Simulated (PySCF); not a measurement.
# GeO (SMILES [O]=[Ge]) at HF/STO-3G

What is the energy change on altering one bond length of GeO at HF/STO-3G? Input form: a Python script.

Program for the calculation: PySCF 2.14.0.

9 further runs of the same task are left out: 4 that didn't finish, 5 set aside as unsound or not needed.

**1. The molecule**

GeO has 2 atoms, charge 0, and is taken as a singlet. As SMILES, `[O]=[Ge]`. The shape comes from GFN2-xTB, which is rough for such elements, and wasn't checked as a minimum.

Bond lengths: O1–Ge2 1.576 Å.

**2. A single-point energy at HF/STO-3G**

The input, calc.py:

```python
from pyscf import gto, scf

mol = gto.Mole()
mol.atom = [
    ('O', (0.000000, 0.000000, 0.000000)),
    ('Ge', (0.000000, 0.000000, 1.576490)),
]
mol.max_memory = 1860
mol.basis = 'sto-3g'
mol.verbose = 3
mol.build()

hf = scf.RHF(mol)
hf.conv_tol = 1e-10
hf.kernel()
if not hf.converged:
    hf = hf.newton().run(hf.mo_coeff, hf.mo_occ)

etot = hf.e_tot
print(f'total energy: {etot:.8f} hartree')
```

Started as:

```bash
OMP_NUM_THREADS=1 python calc.py
```

The log of the run:

```text
converged SCF energy = -2125.55931224428
total energy: -2125.55931224 hartree
```

Run time: 0.61 s. Hardware: 1 thread of Arm Neoverse V2, shared host; peak memory 0.1 GiB.

**3. The distorted shape, same level**

The input, input.py:

```python
from pyscf import gto, scf

mol = gto.M(
    atom=[
    ('O', (0.000000, 0.000000, -1.891810)),
    ('Ge', (0.000000, 0.000000, 1.576490)),
],
    verbose=3,
    basis='sto-3g',
    max_memory=1860,
)

myscf = scf.RHF(mol)
myscf.conv_tol = 1e-10
myscf.kernel()
if not myscf.converged:
    myscf = myscf.newton().run(myscf.mo_coeff, myscf.mo_occ)

e_final = myscf.e_tot
print('Final energy', e_final)
```

Started as:

```bash
OMP_NUM_THREADS=1 python input.py
```

The log of the run:

```text
converged SCF energy = -2125.22377216988
Final energy -2125.223772169879
```

It took 0.64 s on 1 thread of Arm Neoverse V2, shared host; peak memory 0.099 GiB.

**4. What came out**

Level: HF/STO-3G.

| quantity | value |
| --- | --- |
| first shape: total energy | -2125.55931 Eh |
| first shape: dipole moment | 1.43 D |
| first shape: HOMO energy | -7.74 eV |
| first shape: LUMO energy | 6.52 eV |
| first shape: HOMO–LUMO gap | 14.26 eV |
| distorted shape: total energy | -2125.22377 Eh |
| distorted shape: dipole moment | 0.33 D |
| distorted shape: HOMO energy | -2.44 eV |
| distorted shape: LUMO energy | 5.71 eV |
| distorted shape: HOMO–LUMO gap | 8.16 eV |
| energy change with the O1–Ge2 bond stretched from 1.576 to 3.468 Å | 9.131 eV |

In words: One bond (distorted shape) is far stretched, which a spin-restricted single reference describes badly; a broken-symmetry solution may lie lower. With the O1–Ge2 bond stretched from 1.576 to 3.468 Å the energy rises by 9.13 eV (881 kJ/mol). The first shape isn't relaxed at this level, so the change isn't measured from a minimum. A restricted reference can't describe the breaking bond well at this length. The minimal basis adds a large error of its own.
